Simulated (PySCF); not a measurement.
# C8H5O2−: a tour of settings

Which settings matter for C8H5O2− (`O=C([O-])c1ccc2c(c1)C2`), and how do bad ones show?

Computed with PySCF 2.14.0, with density-fitted response routines of our own, on a single molecule, in the gas phase or a continuum. Atoms count from 0, in the outputs and in this text.

## 1. Starting geometry

15 atoms, charge -1, multiplicity 1; geometry from: GFN2-xTB.

Bonds of the start (Å): O0–C1 1.24, C1–O2 1.24, C1–C3 1.57, C3–C4 1.39, C4–C5 1.41, C5–C6 1.36, C6–C7 1.38, C7–C8 1.36, C7–C9 1.49, C8–C3 1.41, C9–C6 1.49, C4–H10 1.08, C5–H11 1.08, C8–H12 1.08, C9–H13 1.09, C9–H14 1.09.

## 2. J couplings: PBE0/6-311G**

Job settings and geometry (Å):

```
{"job": {"kind": "j", "xc": "PBE0", "basis": "6-311G**"}, "charge": -1, "multiplicity": 1}
O      3.379290    -0.598457     0.292666
C      2.469727    -0.962087    -0.465740
O      2.517931    -1.726610    -1.439393
C      1.051635    -0.370562    -0.149069
C      0.897078     0.493538     0.924338
C     -0.333522     1.074797     1.287628
C     -1.351473     0.697177     0.472672
C     -1.204615    -0.161259    -0.594341
C     -0.035918    -0.737104    -0.970561
C     -2.570610     0.380469    -0.325873
H      1.787371     0.716371     1.496677
H     -0.421945     1.747368     2.133322
H      0.123919    -1.413285    -1.798037
H     -3.329792    -0.272418     0.101026
H     -2.983489     1.140051    -0.987227
```

With the program's defaults for keys left out, this is: PBE0/6-311G** indirect spin-spin coupling, non-relativistic, gas phase.

On the command line:

```console
$ OMP_NUM_THREADS=1 python probes_run.py task.json out
```

This one command runs all jobs of the session in turn.

Output:

```text
coarse grid: 13960 points
cycle   1  E = -457.6160592799  dE =  2.165e+00  |g| = 1.109e+00  |ddm| = 3.865e+00
cycle   2  E = -454.7640142497  dE =  2.852e+00  |g| = 3.104e+00  |ddm| = 1.178e+01
cycle   3  E = -457.7591376565  dE = -2.995e+00  |g| = 5.657e-01  |ddm| = 1.156e+01
cycle   4  E = -457.8472308836  dE = -8.809e-02  |g| = 2.453e-01  |ddm| = 9.538e-01
cycle   5  E = -457.8570688281  dE = -9.838e-03  |g| = 1.402e-01  |ddm| = 3.978e-01
cycle   6  E = -457.8615712259  dE = -4.502e-03  |g| = 3.610e-02  |ddm| = 1.659e-01
cycle   7  E = -457.8618369644  dE = -2.657e-04  |g| = 1.658e-02  |ddm| = 5.501e-02
cycle   8  E = -457.8618903898  dE = -5.343e-05  |g| = 3.752e-03  |ddm| = 2.061e-02
cycle   9  E = -457.8618926173  dE = -2.227e-06  |g| = 1.978e-03  |ddm| = 6.088e-03
final grid: 138944 points
cycle  10  E = -457.8623484485  dE = -3.399e-05  |g| = 1.096e-02  |ddm| = 4.804e-02
cycle  11  E = -457.8623186674  dE =  2.978e-05  |g| = 1.647e-02  |ddm| = 2.986e-02
cycle  12  E = -457.8623707121  dE = -5.204e-05  |g| = 2.139e-03  |ddm| = 1.987e-02
cycle  13  E = -457.8623715720  dE = -8.598e-07  |g| = 7.114e-04  |ddm| = 2.489e-03
cycle  14  E = -457.8623716583  dE = -8.638e-08  |g| = 2.404e-04  |ddm| = 9.665e-04
cycle  15  E = -457.8623716698  dE = -1.151e-08  |g| = 4.280e-05  |ddm| = 2.816e-04
cycle  16  E = -457.8623716702  dE = -3.595e-10  |g| = 1.760e-05  |ddm| = 6.008e-05
converged SCF energy = -457.8623716702

Indirect spin-spin couplings (Hz)
  i      j    bonds     total        FC       PSO       DSO        SD
  0 O   10 H    4      0.165     0.251     0.158    -0.244         -
  0 O   12 H    4      0.215     0.144    -0.123     0.194         -
  1 C   10 H    3      3.362     3.474    -0.338     0.226         -
  1 C   12 H    3      2.369     2.473    -0.291     0.187         -
  1 C   13 H    5     -0.327    -0.302     0.126    -0.152         -
  1 C   14 H    5     -0.328    -0.302     0.126    -0.152         -
  2 O   10 H    4      0.216     0.123    -0.101     0.194         -
  3 C   10 H    2     -0.269     1.223    -1.420    -0.073         -
  3 C   11 H    3      3.632     3.734     0.309    -0.411         -
  3 C   12 H    2      1.116     2.431    -1.205    -0.110         -
  4 C   10 H    1    143.613   142.522     0.031     1.060         -
  4 C   11 H    2      3.176     4.365    -0.901    -0.289         -
  4 C   12 H    3      3.482     3.560     0.368    -0.445         -
  4 C   13 H    4      0.297     0.408     0.168    -0.278         -
  4 C   14 H    4      0.300     0.410     0.168    -0.278         -
  5 C   10 H    2      3.328     4.375    -0.808    -0.238         -
  5 C   11 H    1    143.196   141.824     0.442     0.930         -
  5 C   12 H    4     -2.077    -2.097     0.436    -0.416         -
  5 C   13 H    3     -0.583    -0.518     0.255    -0.320         -
  5 C   14 H    3     -0.584    -0.519     0.255    -0.320         -
  6 C   10 H    3     10.664    10.913     0.183    -0.432         -
  6 C   11 H    2      3.583     4.551    -0.669    -0.300         -
  6 C   12 H    3      5.254     5.432     0.294    -0.473         -
  6 C   13 H    2     -4.020    -4.054     0.249    -0.216         -
  6 C   14 H    2     -4.016    -4.050     0.249    -0.215         -
  7 C   10 H    4     -1.120    -1.081     0.349    -0.388         -
  7 C   11 H    3      5.095     5.302     0.289    -0.495         -
  7 C   12 H    2      5.465     6.308    -0.565    -0.277         -
  7 C   13 H    2     -3.749    -3.767     0.232    -0.214         -
  7 C   14 H    2     -3.754    -3.772     0.232    -0.214         -
  8 C   10 H    3      5.969     6.037     0.375    -0.442         -
  8 C   11 H    4     -1.969    -1.932     0.380    -0.417         -
  8 C   12 H    1    155.743   154.812    -0.113     1.044         -
  8 C   13 H    3     -0.393    -0.334     0.239    -0.298         -
  8 C   14 H    3     -0.392    -0.333     0.239    -0.298         -
  9 C   10 H    4      1.774     1.866     0.291    -0.383         -
  9 C   11 H    3      0.159     0.292     0.186    -0.319         -
  9 C   12 H    3      0.005     0.125     0.176    -0.296         -
  9 C   13 H    1    147.625   146.233     0.589     0.803         -
  9 C   14 H    1    147.616   146.224     0.589     0.803         -
 10 H   11 H    3      5.323     5.470     0.127    -0.275         -
 10 H   12 H    4     -0.602    -0.256     1.452    -1.798         -
 10 H   13 H    5     -1.066    -0.843     1.015    -1.238         -
 10 H   14 H    5     -1.065    -0.842     1.015    -1.238         -
 11 H   12 H    5      1.775     2.067     1.439    -1.731         -
 11 H   13 H    4     -0.230    -0.039     0.832    -1.023         -
 11 H   14 H    4     -0.230    -0.039     0.832    -1.024         -
 12 H   13 H    4     -0.302    -0.138     0.785    -0.950         -
 12 H   14 H    4     -0.304    -0.140     0.785    -0.949         -
 13 H   14 H    2     -3.473    -3.242     2.633    -2.864         -
```

Run time: 20 s. Hardware: 1 thread of AMD EPYC 9R14, shared host; peak memory 0.9 GiB.

The basis is not made for couplings: without tight functions at the nuclei these values are rough.

Beyond four bonds or across contacts, the largest of 1 Hz or more: H11–H12 1.8 Hz, H10–H13 -1.1 Hz, H10–H14 -1.1 Hz.

A choice of the couplings up to four bonds, sorted by the number of bonds, with means over like pairs; isotopes 13C, 1H, 17O:

```csv
pair,bonds,J (Hz),Fermi contact (Hz),dihedral (°)
C8–H12,1,155.7,154.8,–
C9–H13,1,147.6,146.2,–
C4–H10,1,143.6,142.5,–
C5–H11,1,143.2,141.8,–
C7–H12,2,5.5,6.3,–
C6–H13,2,-4.0,-4.1,–
C7–H13,2,-3.8,-3.8,–
C6–H11,2,3.6,4.6,–
H13–H14,2,-3.5,-3.2,–
C5–H10,2,3.3,4.4,–
C4–H11,2,3.2,4.4,–
C3–H12,2,1.1,2.4,–
C6–H10,3,10.7,10.9,180
C8–H10,3,6.0,6.0,180
H10–H11,3,5.3,5.5,0
C6–H12,3,5.3,5.4,-180
C7–H11,3,5.1,5.3,-180
C3–H11,3,3.6,3.7,180
C4–H12,3,3.5,3.6,-180
C1–H10,3,3.4,3.5,0
C1–H12,3,2.4,2.5,0
C5–H12,4,-2.1,-2.1,–
C8–H11,4,-2.0,-1.9,–
C9–H10,4,1.8,1.9,–
C7–H10,4,-1.1,-1.1,–
```

The spin-dipole term was not solved, so all couplings lack that part.

The response was solved for the nuclei of H alone, so couplings that need other nuclei can be missing.

Quadrupole couplings from the field gradients of the same density:

| atom | isotope | eQq/h (MHz) | η |
| --- | --- | --- | --- |
| O2 | 17O | 8.163 | 0.36 |
| O0 | 17O | 8.139 | 0.37 |

## 3. TDDFT and polarisability: BP86/def2-SVPD

The job, as its differences from that of step 2:

```diff
@@ -1,2 +1,2 @@
-{"job": {"kind": "j", "xc": "PBE0", "basis": "6-311G**"}, "charge": -1, "multiplicity": 1}
+{"job": {"kind": "uv", "xc": "BP86", "basis": "def2-SVPD", "nstates": 12, "ntriplets": 2, "tda": false, "scf": {"damp": 2.0, "max_cycle": 81}, "max_iter": 2}, "charge": -1, "multiplicity": 1}
 O      3.379290    -0.598457     0.292666
```

Level: TDDFT BP86/def2-SVPD, vertical, gas phase, core orbitals frozen in the response.

Output:

```text
damping 2.00 in the first 6 cycles
final grid: 138944 points
cycle   1  E = -457.6754919707  dE =  1.753e+00  |g| = 1.177e+00  |ddm| = 1.239e+01
cycle   2  E = -455.1826126973  dE =  2.493e+00  |g| = 3.650e+00  |ddm| = 5.547e+00
cycle   3  E = -436.9132608922  dE =  1.827e+01  |g| = 7.671e+00  |ddm| = 3.279e+01
cycle   4  E = -199.5524696444  dE =  2.374e+02  |g| = 1.758e+01  |ddm| = 2.465e+02
cycle   5  E = 164.3777343943  dE =  3.639e+02  |g| = 1.049e+01  |ddm| = 1.355e+03
cycle   6  E = 51.3399150653  dE = -1.130e+02  |g| = 2.192e+01  |ddm| = 1.740e+03
cycle   7  E = 149.3627008209  dE =  9.802e+01  |g| = 2.337e+01  |ddm| = 1.122e+03
cycle   8  E = -302.6471044743  dE = -4.520e+02  |g| = 1.622e+01  |ddm| = 9.583e+02
cycle   9  E = -365.0608630932  dE = -6.241e+01  |g| = 1.094e+01  |ddm| = 9.373e+02
cycle  10  E = -368.5778511587  dE = -3.517e+00  |g| = 1.280e+01  |ddm| = 4.284e+02
[... 9 cycles left out ...]
cycle  20  E = -457.9824464858  dE = -6.774e-04  |g| = 3.139e-02  |ddm| = 2.091e-01
cycle  21  E = -457.9826982430  dE = -2.518e-04  |g| = 4.660e-03  |ddm| = 8.168e-02
cycle  22  E = -457.9827022791  dE = -4.036e-06  |g| = 2.698e-03  |ddm| = 2.357e-02
cycle  23  E = -457.9827040554  dE = -1.776e-06  |g| = 6.628e-04  |ddm| = 6.100e-03
cycle  24  E = -457.9827041595  dE = -1.041e-07  |g| = 2.705e-04  |ddm| = 2.731e-03
cycle  25  E = -457.9827040872  dE =  7.236e-08  |g| = 3.946e-04  |ddm| = 1.551e-03
cycle  26  E = -457.9827041750  dE = -8.785e-08  |g| = 1.260e-04  |ddm| = 1.185e-03
cycle  27  E = -457.9827041770  dE = -2.024e-09  |g| = 9.489e-05  |ddm| = 4.014e-04
cycle  28  E = -457.9827041787  dE = -1.663e-09  |g| = 3.233e-05  |ddm| = 1.916e-04
cycle  29  E = -457.9827041788  dE = -1.502e-10  |g| = 2.220e-05  |ddm| = 1.427e-04
converged SCF energy = -457.9827041788

Static polarisability (au): isotropic 110.940, principal 64.580 114.939 153.301

Singlet excitations
state   eV       nm        f      main configurations
  1   2.5613    484.1   0.00005   H->L 1.00
  2   2.8378    436.9   0.00006   H->L+1 1.00
  3   2.8787    430.7   0.00003   H-1->L 0.97
  4   3.1721    390.9   0.00002   H-1->L+1 0.97
  5   3.3808    366.7   0.00311   H-2->L 0.57, H->L+2 0.38
  6   3.4081    363.8   0.01134   H->L+2 0.62, H-2->L 0.34
  7   3.6880    336.2   0.00281   H-1->L+2 0.96
  8   3.7353    331.9   0.00786   H-2->L+1 0.88
  9   4.1303    300.2   0.00023   H-2->L+2 1.00
 10   4.2771    289.9   0.00027   H->L+3 1.00
 11   4.5752    271.0   0.01165   H-1->L+3 1.00
 12   4.7523    260.9   0.00572   H->L+4 0.97

Triplet excitations (Tamm-Dancoff, eV): 2.5121 2.7559
```

It took 72 s on 1 thread of AMD EPYC 9R14, shared host; peak memory 0.73 GiB.

Diagnosis: The SCF converged, but the response equations did not within 2 iterations. Cure: allow more iterations. Numbers from the part that failed are no properties of the molecule.

## 4. Shielding tensors: KT3/pcSseg-1

The job, as its differences from that of step 3:

```diff
@@ -1,2 +1,2 @@
-{"job": {"kind": "uv", "xc": "BP86", "basis": "def2-SVPD", "nstates": 12, "ntriplets": 2, "tda": false, "scf": {"damp": 2.0, "max_cycle": 81}, "max_iter": 2}, "charge": -1, "multiplicity": 1}
+{"job": {"kind": "nmr", "xc": "KT3", "basis": "pcSseg-1", "pop": false}, "charge": -1, "multiplicity": 1}
 O      3.379290    -0.598457     0.292666
```

With the program's defaults for keys left out, this is: GIAO KT3/pcSseg-1 NMR shielding, non-relativistic, gas phase.

Output:

```text
coarse grid: 13960 points
cycle   1  E = -464.9066418622  dE =  1.899e+00  |g| = 1.265e+00  |ddm| = 4.274e+00
cycle   2  E = -455.5182289195  dE =  9.388e+00  |g| = 3.923e+00  |ddm| = 2.882e+01
cycle   3  E = -463.9320183552  dE = -8.414e+00  |g| = 1.935e+00  |ddm| = 2.874e+01
cycle   4  E = -465.1539139131  dE = -1.222e+00  |g| = 4.853e-01  |ddm| = 1.958e+00
cycle   5  E = -465.1828833799  dE = -2.897e-02  |g| = 4.275e-01  |ddm| = 9.330e-01
cycle   6  E = -465.2300961331  dE = -4.721e-02  |g| = 1.661e-01  |ddm| = 5.986e-01
cycle   7  E = -465.2343112324  dE = -4.215e-03  |g| = 1.043e-01  |ddm| = 3.678e-01
cycle   8  E = -465.2371744199  dE = -2.863e-03  |g| = 2.395e-02  |ddm| = 1.320e-01
cycle   9  E = -465.2372964341  dE = -1.220e-04  |g| = 1.107e-02  |ddm| = 4.096e-02
cycle  10  E = -465.2373082088  dE = -1.177e-05  |g| = 9.342e-03  |ddm| = 1.924e-02
cycle  11  E = -465.2373285776  dE = -2.037e-05  |g| = 2.462e-03  |ddm| = 1.237e-02
cycle  12  E = -465.2373296136  dE = -1.036e-06  |g| = 1.129e-03  |ddm| = 3.530e-03
final grid: 138944 points
cycle  13  E = -465.3043553864  dE = -2.585e-04  |g| = 1.640e-02  |ddm| = 1.467e-01
cycle  14  E = -465.3042362881  dE =  1.191e-04  |g| = 2.980e-02  |ddm| = 6.744e-02
cycle  15  E = -465.3043959825  dE = -1.597e-04  |g| = 5.894e-03  |ddm| = 4.632e-02
cycle  16  E = -465.3044025007  dE = -6.518e-06  |g| = 2.253e-03  |ddm| = 8.122e-03
cycle  17  E = -465.3044034844  dE = -9.837e-07  |g| = 5.234e-04  |ddm| = 2.876e-03
cycle  18  E = -465.3044035405  dE = -5.610e-08  |g| = 2.230e-04  |ddm| = 1.032e-03
cycle  19  E = -465.3044035537  dE = -1.321e-08  |g| = 6.674e-05  |ddm| = 3.134e-04
cycle  20  E = -465.3044035548  dE = -1.081e-09  |g| = 2.841e-05  |ddm| = 1.079e-04
cycle  21  E = -465.3044035550  dE = -2.059e-10  |g| = 4.011e-06  |ddm| = 3.262e-05
converged SCF energy = -465.3044035550

GIAO shielding tensors (ppm)
atom      isotropic    diamagn.    paramagn.     s11        s22        s33       span
  0 O       25.847     408.933    -383.087   -153.720    -32.380    263.639    417.360
  1 C       32.953     238.175    -205.222    -54.666     64.095     89.429    144.095
  2 O       27.107     409.307    -382.200   -154.518    -39.997    275.836    430.353
  3 C       37.595     260.886    -223.291    -37.058     -0.714    150.556    187.614
  4 C       60.100     251.465    -191.364    -22.089     36.664    165.727    187.815
  5 C       81.986     254.540    -172.554     15.507     64.481    165.970    150.463
  6 C       73.923     269.295    -195.372    -60.866     58.947    223.688    284.554
  7 C       71.362     265.419    -194.057    -61.688     58.981    216.792    278.480
  8 C       76.918     248.204    -171.287     12.668     41.626    176.459    163.791
  9 C      160.857     264.125    -103.269    140.383    151.676    190.511     50.129
 10 H       23.518      33.919     -10.401     19.339     22.968     28.246      8.908
 11 H       25.075      32.519      -7.444     21.253     26.089     27.883      6.630
 12 H       23.545      34.016     -10.471     19.268     24.178     27.189      7.921
 13 H       28.540      31.878      -3.338     24.615     24.886     36.119     11.505
 14 H       28.540      31.872      -3.332     24.614     24.886     36.118     11.504
```

Run time: 37 s. Hardware: 1 thread of AMD EPYC 9R14, shared host; peak memory 0.88 GiB.

Shifts follow as δ = σ(reference) − σ, with reference shieldings (ppm) from runs at the same level and on the same kind of geometry: ¹H TMS 31.76, ¹³C TMS 184.7, ¹⁷O H2O 330.8. The references are single molecules in the gas phase, so shifts against H2O, NH3, PH3, H3PO4 or CFCl3 are not on the usual liquid scales and can be off by tens of ppm. Atoms listed in one row are averaged.

| atoms | σ (ppm) | δ (ppm) |
| --- | --- | --- |
| C1 | 33.0 | 151.8 |
| C3 | 37.6 | 147.1 |
| C4 | 60.1 | 124.6 |
| C7 | 71.4 | 113.4 |
| C6 | 73.9 | 110.8 |
| C8 | 76.9 | 107.8 |
| C5 | 82.0 | 102.7 |
| C9 | 160.9 | 23.9 |
| H10 | 23.52 | 8.24 |
| H12 | 23.55 | 8.21 |
| H11 | 25.08 | 6.68 |
| H13, H14 | 28.54 | 3.22 |
| O0, O2 | 26.5 | 304.3 |

Ring of atoms C3, C4, C5, C6, C7, C8: NICS(0) -8.4, NICS(1) -11.4, NICS(1)zz -26.1 ppm (means of both faces).

Ring of atoms C6, C7, C9: NICS(0) -22.5, NICS(1) -6.9, NICS(1)zz -13.8 ppm (means of both faces).

In rings of three or four atoms NICS is ruled by the nearby σ bonds, so it says little on aromaticity.

## 5. Indirect couplings: wB97X-D/pcSseg-0 in dichloromethane

The job, as its differences from that of step 4:

```diff
@@ -1,2 +1,2 @@
-{"job": {"kind": "nmr", "xc": "KT3", "basis": "pcSseg-1", "pop": false}, "charge": -1, "multiplicity": 1}
+{"job": {"kind": "j", "xc": "wB97X-D", "basis": "pcSseg-0", "solvent": "dichloromethane"}, "charge": -1, "multiplicity": 1}
 O      3.379290    -0.598457     0.292666
```

Level: wB97X-D/pcSseg-0 indirect spin-spin coupling, non-relativistic, IEF-PCM dichloromethane.

Output:

```text
coarse grid: 13960 points
cycle   1  E = -457.0136132054  dE =  2.393e+00  |g| = 1.085e+00  |ddm| = 4.789e+00
cycle   2  E = -456.9752453370  dE =  3.837e-02  |g| = 1.260e+00  |ddm| = 2.722e+00
cycle   3  E = -457.2413040575  dE = -2.661e-01  |g| = 6.349e-02  |ddm| = 1.420e+00
cycle   4  E = -457.2422160232  dE = -9.120e-04  |g| = 3.969e-02  |ddm| = 1.469e-01
cycle   5  E = -457.2426565907  dE = -4.406e-04  |g| = 9.292e-03  |ddm| = 6.383e-02
cycle   6  E = -457.2426818485  dE = -2.526e-05  |g| = 2.317e-03  |ddm| = 1.680e-02
cycle   7  E = -457.2426843975  dE = -2.549e-06  |g| = 1.295e-03  |ddm| = 6.697e-03
final grid: 138944 points
cycle   8  E = -457.1676081432  dE = -9.425e-05  |g| = 6.573e-03  |ddm| = 5.550e-02
cycle   9  E = -457.1676092462  dE = -1.103e-06  |g| = 7.034e-03  |ddm| = 1.368e-02
cycle  10  E = -457.1676178504  dE = -8.604e-06  |g| = 7.356e-04  |ddm| = 7.343e-03
cycle  11  E = -457.1676179825  dE = -1.320e-07  |g| = 5.050e-04  |ddm| = 1.760e-03
cycle  12  E = -457.1676180337  dE = -5.124e-08  |g| = 1.426e-04  |ddm| = 7.287e-04
cycle  13  E = -457.1676180387  dE = -5.005e-09  |g| = 2.912e-05  |ddm| = 2.360e-04
cycle  14  E = -457.1676180393  dE = -6.390e-10  |g| = 1.513e-05  |ddm| = 1.078e-04
converged SCF energy = -457.1676180393

Indirect spin-spin couplings (Hz)
  i      j    bonds     total        FC       PSO       DSO        SD
  0 O   10 H    4      0.357     0.485     0.111    -0.239         -
  0 O   12 H    4      0.291     0.117    -0.009     0.183         -
  1 C   10 H    3      4.343     4.386    -0.270     0.226         -
  1 C   11 H    4     -0.269    -0.152     0.083    -0.200         -
  1 C   12 H    3      2.927     2.966    -0.227     0.188         -
  1 C   13 H    5     -0.474    -0.384     0.061    -0.151         -
  1 C   14 H    5     -0.474    -0.384     0.061    -0.151         -
  2 O   10 H    4      0.284     0.090     0.010     0.184         -
  3 C   10 H    2     -4.192    -2.663    -1.473    -0.056         -
  3 C   11 H    3      4.712     5.061     0.051    -0.400         -
  3 C   12 H    2     -2.313    -1.016    -1.205    -0.093         -
  3 C   13 H    4      0.382     0.606     0.014    -0.238         -
  3 C   14 H    4      0.382     0.606     0.014    -0.238         -
  4 C   10 H    1    166.195   164.718     0.348     1.129         -
  4 C   11 H    2      0.270     1.534    -0.996    -0.268         -
  4 C   12 H    3      4.170     4.480     0.125    -0.435         -
  4 C   13 H    4      0.400     0.622     0.050    -0.271         -
  4 C   14 H    4      0.399     0.621     0.050    -0.271         -
  5 C   10 H    2     -0.715     0.468    -0.972    -0.211         -
  5 C   11 H    1    175.209   173.744     0.496     0.969         -
  5 C   12 H    4     -3.076    -2.918     0.249    -0.407         -
  5 C   13 H    3      0.378     0.618     0.075    -0.314         -
  5 C   14 H    3      0.377     0.616     0.075    -0.314         -
  6 C   10 H    3     10.262    10.712    -0.028    -0.422         -
  6 C   11 H    2     -1.500    -0.380    -0.826    -0.293         -
  6 C   12 H    3      7.049     7.461     0.045    -0.457         -
  6 C   13 H    2     -6.688    -6.522     0.027    -0.193         -
  6 C   14 H    2     -6.782    -6.616     0.027    -0.193         -
  7 C   10 H    4     -2.214    -2.032     0.197    -0.378         -
  7 C   11 H    3      6.984     7.415     0.049    -0.481         -
  7 C   12 H    2     -0.369     0.672    -0.778    -0.264         -
  7 C   13 H    2     -6.342    -6.168     0.017    -0.192         -
  7 C   14 H    2     -6.313    -6.139     0.017    -0.192         -
  8 C   10 H    3      6.416     6.730     0.118    -0.431         -
  8 C   11 H    4     -3.091    -2.882     0.198    -0.407         -
  8 C   12 H    1    178.428   177.059     0.255     1.115         -
  8 C   13 H    3      0.431     0.656     0.066    -0.291         -
  8 C   14 H    3      0.428     0.653     0.066    -0.291         -
  9 C   10 H    4      1.374     1.620     0.128    -0.374         -
  9 C   11 H    3      0.454     0.713     0.051    -0.310         -
  9 C   12 H    3      0.452     0.690     0.046    -0.284         -
  9 C   13 H    1    170.501   168.831     0.838     0.833         -
  9 C   14 H    1    170.320   168.649     0.838     0.833         -
 10 H   11 H    3      4.330     4.560    -0.029    -0.201         -
 10 H   12 H    4     -1.177    -0.111     0.700    -1.766         -
 10 H   13 H    5     -1.147    -0.422     0.489    -1.215         -
 10 H   14 H    5     -1.147    -0.422     0.489    -1.215         -
 11 H   12 H    5      0.408     1.404     0.704    -1.700         -
 11 H   13 H    4     -0.781    -0.151     0.370    -1.000         -
 11 H   14 H    4     -0.785    -0.155     0.370    -1.001         -
 12 H   13 H    4     -0.747    -0.174     0.347    -0.920         -
 12 H   14 H    4     -0.746    -0.174     0.347    -0.920         -
 13 H   14 H    2     -8.228    -6.967     1.448    -2.710         -
```

It took 9 s on 1 thread of AMD EPYC 9R14, shared host; peak memory 0.7 GiB.

The basis is not made for couplings: without tight functions at the nuclei these values are rough.

This run: J(C8,H12) 178.4 Hz, J(C5,H11) 175.2 Hz, J(C9,H13) 170.4 Hz (means over like pairs).

(Continued in part 2 of 2.)
